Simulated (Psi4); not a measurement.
# BNH2Cl2 (SMILES NB(Cl)Cl) at r2SCAN/def2-SVPD

Aim: the vertical ionisation energy of BNH2Cl2 at r2SCAN/def2-SVPD, from 2 runs. 

The calculation is run with Psi4 1.11.

5 further runs of the same task are left out: 1 that didn't finish, 4 set aside as unsound or not needed.

### Step 1. The structure to begin with

The species is BNH2Cl2 (6 atoms), meant as a singlet with charge 0. As SMILES, `NB(Cl)Cl`. The shape is that of a PBE0-D4/def2-TZVP optimisation.

Bond lengths: N1–B2 1.384 Å, B2–Cl3 1.761 Å, B2–Cl4 1.761 Å, N1–H5 1.005 Å, N1–H6 1.005 Å. Angles: N1–B2–Cl3 120.3°, N1–B2–Cl4 120.3°, Cl3–B2–Cl4 119.5°, B2–N1–H5 122.3°, B2–N1–H6 122.3°, H5–N1–H6 115.3°.

### Step 2. Energy and gradient at r2SCAN/def2-SVPD

The input, input.dat:

```
memory 1600 mb

molecule geom {
  N      0.479500     0.537500     0.353200
  B     -0.329000    -0.400500    -0.264400
  Cl    -2.038200    -0.065500    -0.525000
  Cl     0.342900    -1.939100    -0.796300
  H      1.458300     0.378700     0.517300
  H      0.128700     1.425000     0.668800
  symmetry c1
}

set basis def2-SVPD
set puream true
set e_convergence 1e-09
set d_convergence 1e-08
set scf_type pk
set dft_radial_points 99
set dft_spherical_points 590

e_tot, wfn = gradient("r2scan", return_wfn=True)
oeprop(wfn, "QUADRUPOLE", "WIBERG_LOWDIN_INDICES", "MULLIKEN_CHARGES", title="R2SCAN")
```

Run with:

```bash
$ psi4 input.dat output.dat -n 1
```

output.dat:

```text
Psi4 1.11 release

gradient() will perform analytic gradient computation.

   => Loading Basis Set <=

    Name: DEF2-SVPD
    Role: ORBITAL
    Keyword: BASIS

         ---------------------------------------------------------
                                   SCF
                              RKS Reference
                        1 Threads,   1525 MiB Core
         ---------------------------------------------------------

  ==> Geometry <==

    Molecular point group: c1
    Full point group: C1

    Geometry (in Angstrom), charge = 0, multiplicity = 1:

       Center              X                  Y                   Z               Mass
    ------------   -----------------  -----------------  -----------------  -----------------
         N            1.042491300180     1.209524223136     0.796386848103    14.003074004430
         B            0.233991300180     0.271524223136     0.178786848103    11.009305360000
         CL          -1.475208699820     0.606524223136    -0.081813151897    34.968852682000
         CL           0.905891300180    -1.267075776864    -0.353113151897    34.968852682000
         H            2.021291300180     1.050724223136     0.960486848103     1.007825032230
         H            0.691691300180     2.097024223136     1.111986848103     1.007825032230

  Running in c1 symmetry.

  Rotational constants: A =      0.22836  B =      0.10326  C =      0.07111 [cm^-1]
  Rotational constants: A =   6845.97247  B =   3095.76973  C =   2131.77469 [MHz]
  Nuclear repulsion =  182.134356758562745

  Charge       = 0
  Multiplicity = 1
  Electrons    = 48
  Nalpha       = 24
  Nbeta        = 24

  ==> Algorithm <==

  SCF Algorithm Type is PK.
  DIIS enabled.
  MOM disabled.
  Fractional occupation disabled.
  Guess Type is SAD.
  Energy threshold   = 1.00e-09
  Density threshold  = 1.00e-08
  Integral threshold = 1.00e-12

  ==> Primary Basis <==

  Basis Set: DEF2-SVPD
    Blend: DEF2-SVPD
    Number of shells: 46
    Number of basis functions: 110
    Number of Cartesian functions: 118
    Spherical Harmonics?: true
    Max angular momentum: 2

  ==> DFT Potential <==

   => LibXC <=

    Version 7.1.2

   => Composite Functional: R2SCAN <=

    r2SCAN Meta-GGA XC Functional  (0.1021/acs.jpclett.0c02405)

    Deriv               =              1
    GGA                 =           TRUE
    Meta                =           TRUE

    Exchange Hybrid     =          FALSE
    MP2 Hybrid          =          FALSE

   => Exchange Functionals <=

    1.0000   XC_MGGA_X_R2SCAN

   => Correlation Functionals <=

    1.0000   XC_MGGA_C_R2SCAN

   => LibXC Density Thresholds  <==

    XC_MGGA_C_R2SCAN:  1.00E-15
    XC_MGGA_X_R2SCAN:  1.00E-11

   => Molecular Quadrature <=

    Radial Scheme          =       TREUTLER
    Pruning Scheme         =           NONE
    Nuclear Scheme         =       TREUTLER

    Blocking Scheme        =         OCTREE
    BS radius alpha        =              1
    Pruning alpha          =              1
    Radial Points          =             99
    Spherical Points       =            590
    Total Points           =         334688
    Total Blocks           =           2488
    Max Points             =            256
    Max Functions          =            107
    Weights Tolerance      =       1.00E-15

  ==> Integral Setup <==

  Using in-core PK algorithm.
   Calculation information:
      Number of atoms:                   6
      Number of AO shells:              46
      Number of primitives:             82
      Number of atomic orbitals:       118
      Number of basis functions:       110

      Integral cutoff                 1.00e-12
      Number of threads:                 1

  Performing in-core PK
  Using 37277130 doubles for integral storage.
  We computed 554541 shell quartets total.
  Whereas there are 584821 unique shell quartets.

  ==> DiskJK: Disk-Based J/K Matrices <==

    J tasked:                  Yes
    K tasked:                   No
    wK tasked:                  No
    Memory [MiB]:             1117
    Schwarz Cutoff:          1E-12

  Cached 1.2% of DFT collocation blocks in 0.026 [GiB].

  Minimum eigenvalue in the overlap matrix is 8.1867837202E-05.
  Reciprocal condition number of the overlap matrix is 9.8328336534E-06.
    Using symmetric orthogonalization.

  ==> Pre-Iterations <==

  SCF Guess: Superposition of Atomic Densities via on-the-fly atomic UHF (no occupation information).

   -------------------------
    Irrep   Nso     Nmo
   -------------------------
     A        110     110
   -------------------------
    Total     110     110
   -------------------------

  ==> Iterations <==

                        Total Energy        Delta E     RMS |[F,P]|

   @RKS iter SAD: -1000.71919157785499   -1.00072e+03   0.00000e+00
   @RKS iter   1: -1000.63307548380692    8.61161e-02   7.14625e-03 ADIIS/DIIS
   @RKS iter   2: -1000.11542760839563    5.17648e-01   1.09966e-02 ADIIS/DIIS
   @RKS iter   3: -1000.89765180500126   -7.82224e-01   1.44810e-03 ADIIS/DIIS
   @RKS iter   4: -1000.91095363649060   -1.33018e-02   4.70605e-04 ADIIS/DIIS
   @RKS iter   5: -1000.91230274410680   -1.34911e-03   1.55390e-04 ADIIS/DIIS
   @RKS iter   6: -1000.91246339368263   -1.60650e-04   3.17485e-05 DIIS
   @RKS iter   7: -1000.91246953751568   -6.14383e-06   7.49011e-06 DIIS
   @RKS iter   8: -1000.91246991718117   -3.79665e-07   1.15768e-06 DIIS
   @RKS iter   9: -1000.91246992670165   -9.52048e-09   2.87404e-07 DIIS
   @RKS iter  10: -1000.91246992728588   -5.84237e-10   3.18985e-08 DIIS
   @RKS iter  11: -1000.91246992729350   -7.61702e-12   3.94528e-09 DIIS
  Energy and wave function converged.

  ==> Post-Iterations <==

   Electrons on quadrature grid:
      Ntotal   =   48.0000002518 ; deviation = 2.518e-07

    Orbital Energies [Eh]
    ---------------------

    Doubly Occupied:

       1A   -101.182094     2A   -101.182051     3A    -14.199671
       4A     -9.379749     5A     -9.379731     6A     -7.128313
       7A     -7.128299     8A     -7.122422     9A     -7.122413
      10A     -7.121144    11A     -7.121132    12A     -6.734643
      13A     -0.867484    14A     -0.807463    15A     -0.787457
      16A     -0.515795    17A     -0.511106    18A     -0.434202
      19A     -0.385731    20A     -0.362560    21A     -0.314256
      22A     -0.304793    23A     -0.288770    24A     -0.279850

    Virtual:

      25A     -0.022807    26A      0.005041    27A      0.047235
      28A      0.055425    29A      0.073391    30A      0.076241
      31A      0.089973    32A      0.102918    33A      0.110014
      34A      0.124981    35A      0.142211    36A      0.146731
      37A      0.158333    38A      0.166752    39A      0.178375
      40A      0.179270    41A      0.184887    42A      0.210323
      43A      0.225297    44A      0.247935    45A      0.263645
      46A      0.274052    47A      0.308228    48A      0.313888
      49A      0.335042    50A      0.337202    51A      0.359490
      52A      0.360207    53A      0.362925    54A      0.369428
      55A      0.380542    56A      0.384938    57A      0.387432
      58A      0.392809    59A      0.419258    60A      0.440023
      61A      0.451720    62A      0.467414    63A      0.517660
      64A      0.552546    65A      0.583320    66A      0.594730
      67A      0.631031    68A      0.641019    69A      0.664199
      70A      0.866302    71A      0.895135    72A      0.900695
      73A      0.922654    74A      0.933934    75A      0.943407
      76A      0.962250    77A      0.970666    78A      0.983899
      79A      1.007166    80A      1.007699    81A      1.018135
      82A      1.021777    83A      1.058034    84A      1.085783
      85A      1.106944    86A      1.222141    87A      1.228078
      88A      1.298166    89A      1.299128    90A      1.340189
      91A      1.349607    92A      1.376517    93A      1.390775
      94A      1.547565    95A      1.629697    96A      1.640589
      97A      1.744569    98A      1.771088    99A      1.822080
     100A      1.843837   101A      1.853984   102A      1.929842
     103A      2.075524   104A      2.434597   105A      2.454665
     106A      2.623466   107A      2.665174   108A      3.067644
     109A      3.360106   110A      3.562397

    Final Occupation by Irrep:
              A
    DOCC [    24 ]
    NA   [    24 ]
    NB   [    24 ]

  @RKS Final Energy: -1000.91246992729350

   => Energetics <=

    Nuclear Repulsion Energy =            182.1343567585627454
    One-Electron Energy =               -1741.4197203841688406
    Two-Electron Energy =                 626.5109897070186662
    DFT Exchange-Correlation Energy =     -68.1380960087060288
    Empirical Dispersion Energy =           0.0000000000000000
    VV10 Nonlocal Energy =                  0.0000000000000000
    Total Energy =                      -1000.9124699272935004

Computation Completed

Properties will be evaluated at   0.000000,   0.000000,   0.000000 [a0]

Properties computed using the SCF density matrix

 Multipole Moments:

 ------------------------------------------------------------------------------------
     Multipole            Electronic (a.u.)      Nuclear  (a.u.)        Total (a.u.)
 ------------------------------------------------------------------------------------

 L = 1.  Multiply by 2.5417464519 to convert [e a0] to [Debye]
 Dipole X            :         -2.1827689            2.8383354            0.6555665
 Dipole Y            :         -2.5323679            3.2931553            0.7607874
 Dipole Z            :         -1.6673607            2.1682126            0.5008519
 Magnitude           :                                                    1.1222377

 ------------------------------------------------------------------------------------

	total time  =         37 seconds =       0.62 minutes

         ------------------------------------------------------------
                                   SCF GRAD
         ------------------------------------------------------------

  ==> Geometry <==

    Molecular point group: c1
    Full point group: C1

    Geometry (in Angstrom), charge = 0, multiplicity = 1:

       Center              X                  Y                   Z               Mass
    ------------   -----------------  -----------------  -----------------  -----------------
         N            1.042491300180     1.209524223136     0.796386848103    14.003074004430
         B            0.233991300180     0.271524223136     0.178786848103    11.009305360000
         CL          -1.475208699820     0.606524223136    -0.081813151897    34.968852682000
         CL           0.905891300180    -1.267075776864    -0.353113151897    34.968852682000
         H            2.021291300180     1.050724223136     0.960486848103     1.007825032230
         H            0.691691300180     2.097024223136     1.111986848103     1.007825032230

  Nuclear repulsion =  182.134356758562745

  ==> Basis Set <==

  Basis Set: DEF2-SVPD
    Blend: DEF2-SVPD
    Number of shells: 46
    Number of basis functions: 110
    Number of Cartesian functions: 118
    Spherical Harmonics?: true
    Max angular momentum: 2

  ==> DirectJKGrad: Integral-Direct SCF Gradients <==

    Gradient:                    1
    J tasked:                  Yes
    K tasked:                   No
    wK tasked:                  No
    Integrals threads:           1
    Schwarz Cutoff:          1E-12

  ==> DFT Potential <==

   => LibXC <=

    Version 7.1.2

   => Composite Functional: R2SCAN <=

    r2SCAN Meta-GGA XC Functional  (0.1021/acs.jpclett.0c02405)

    Deriv               =              1
    GGA                 =           TRUE
    Meta                =           TRUE

    Exchange Hybrid     =          FALSE
    MP2 Hybrid          =          FALSE

   => Exchange Functionals <=

    1.0000   XC_MGGA_X_R2SCAN

   => Correlation Functionals <=

    1.0000   XC_MGGA_C_R2SCAN

   => LibXC Density Thresholds  <==

    XC_MGGA_C_R2SCAN:  1.00E-15
    XC_MGGA_X_R2SCAN:  1.00E-11

   => Molecular Quadrature <=

    Radial Scheme          =       TREUTLER
    Pruning Scheme         =           NONE
    Nuclear Scheme         =       TREUTLER

    Blocking Scheme        =         OCTREE
    BS radius alpha        =              1
    Pruning alpha          =              1
    Radial Points          =             99
    Spherical Points       =            590
    Total Points           =         334688
    Total Blocks           =           2488
    Max Points             =            256
    Max Functions          =            107
    Weights Tolerance      =       1.00E-15

  -Total Gradient:
     Atom            X                  Y                   Z
    ------   -----------------  -----------------  -----------------
       1        0.000169520641     0.000117016801     0.000093946537
       2       -0.000739330448    -0.000833698021    -0.000551342901
       3        0.005273977293    -0.001013631239     0.000812347361
       4       -0.002045415936     0.004740516832     0.001643511460
       5       -0.005102200872     0.000679021728    -0.000922802310
       6        0.001655113357    -0.004603852672    -0.001677932461

	total time  =          6 seconds =       0.10 minutes

Properties will be evaluated at   0.000000,   0.000000,   0.000000 [a0]

Properties computed using the R2SCAN density matrix

 Multipole Moments:

 ------------------------------------------------------------------------------------
     Multipole            Electronic (a.u.)      Nuclear  (a.u.)        Total (a.u.)
 ------------------------------------------------------------------------------------

 L = 1.  Multiply by 2.5417464519 to convert [e a0] to [Debye]
 Dipole X            :         -2.1827689            2.8383354            0.6555665
 Dipole Y            :         -2.5323679            3.2931553            0.7607874
 Dipole Z            :         -1.6673607            2.1682126            0.5008519
 Magnitude           :                                                    1.1222377

 L = 2.  Multiply by 1.3450342976 to convert [e a0^2] to [Debye ang]
 Quadrupole XX       :       -252.9210614          226.3779688          -26.5430925
 Quadrupole XY       :         80.5876093          -78.5830401            2.0045692
 Quadrupole XZ       :        -17.7150094           19.0876683            1.3726588
 Quadrupole YY       :       -203.2953225          177.3312092          -25.9641133
 Quadrupole YZ       :        -59.4047897           61.0263915            1.6216017
 Quadrupole ZZ       :        -59.5398467           32.1110022          -27.4288445
 Traceless XX        :        -81.0023179           81.1045754            0.1022576
 Traceless YY        :        -31.3765790           32.0578158            0.6812368
 Traceless ZZ        :        112.3788968         -113.1623912           -0.7834944

 ------------------------------------------------------------------------------------
  Mulliken Charges: (a.u.)
   Center  Symbol    Alpha    Beta     Spin     Total
       1     N     3.35423  3.35423  0.00000  0.29154
       2     B     2.13753  2.13753  0.00000  0.72495
       3    CL     8.73539  8.73539  0.00000 -0.47078
       4    CL     8.73541  8.73541  0.00000 -0.47082
       5     H     0.51876  0.51876  0.00000 -0.03751
       6     H     0.51869  0.51869  0.00000 -0.03738

   Total alpha = 24.00000, Total beta = 24.00000, Total charge = -0.00000

  Wiberg Bond Indices using Orthogonal Lowdin Orbitals:

  Irrep: 1 Size: 6 x 6

                 1                   2                   3                   4                   5

    1     0.00000000000000     1.51141822591175     0.30544692464327     0.30545652340745     1.10393607163558
    2     1.51141822591175     0.00000000000000     1.91433067250423     1.91424914999445     0.19039922890912
    3     0.30544692464327     1.91433067250423     0.00000000000000     0.36152765953580     0.02524080465736
    4     0.30545652340745     1.91424914999445     0.36152765953580     0.00000000000000     0.05630102893317
    5     1.10393607163558     0.19039922890912     0.02524080465736     0.05630102893317     0.00000000000000
    6     1.10386865643218     0.19038630852396     0.05629328041958     0.02524057835889     0.14906280077570

                 6

    1     1.10386865643218
    2     0.19038630852396
    3     0.05629328041958
    4     0.02524057835889
    5     0.14906280077570
    6     0.00000000000000

  Atomic Valences:

 #  #
 Irrep: 1
      1:    4.330126402030219
      2:    5.720783585843503
      3:    2.662839341760227
      4:    2.662774940229758
      5:    1.524939934910937
      6:    1.524851624510311

    Psi4 run time: 0:00:43.43
```

Run time: 45 s. Hardware: 1 thread of Intel Xeon 6975P-C (Granite Rapids), shared host; peak memory 0.53 GiB.

(Part 1 of 2 ends here.)
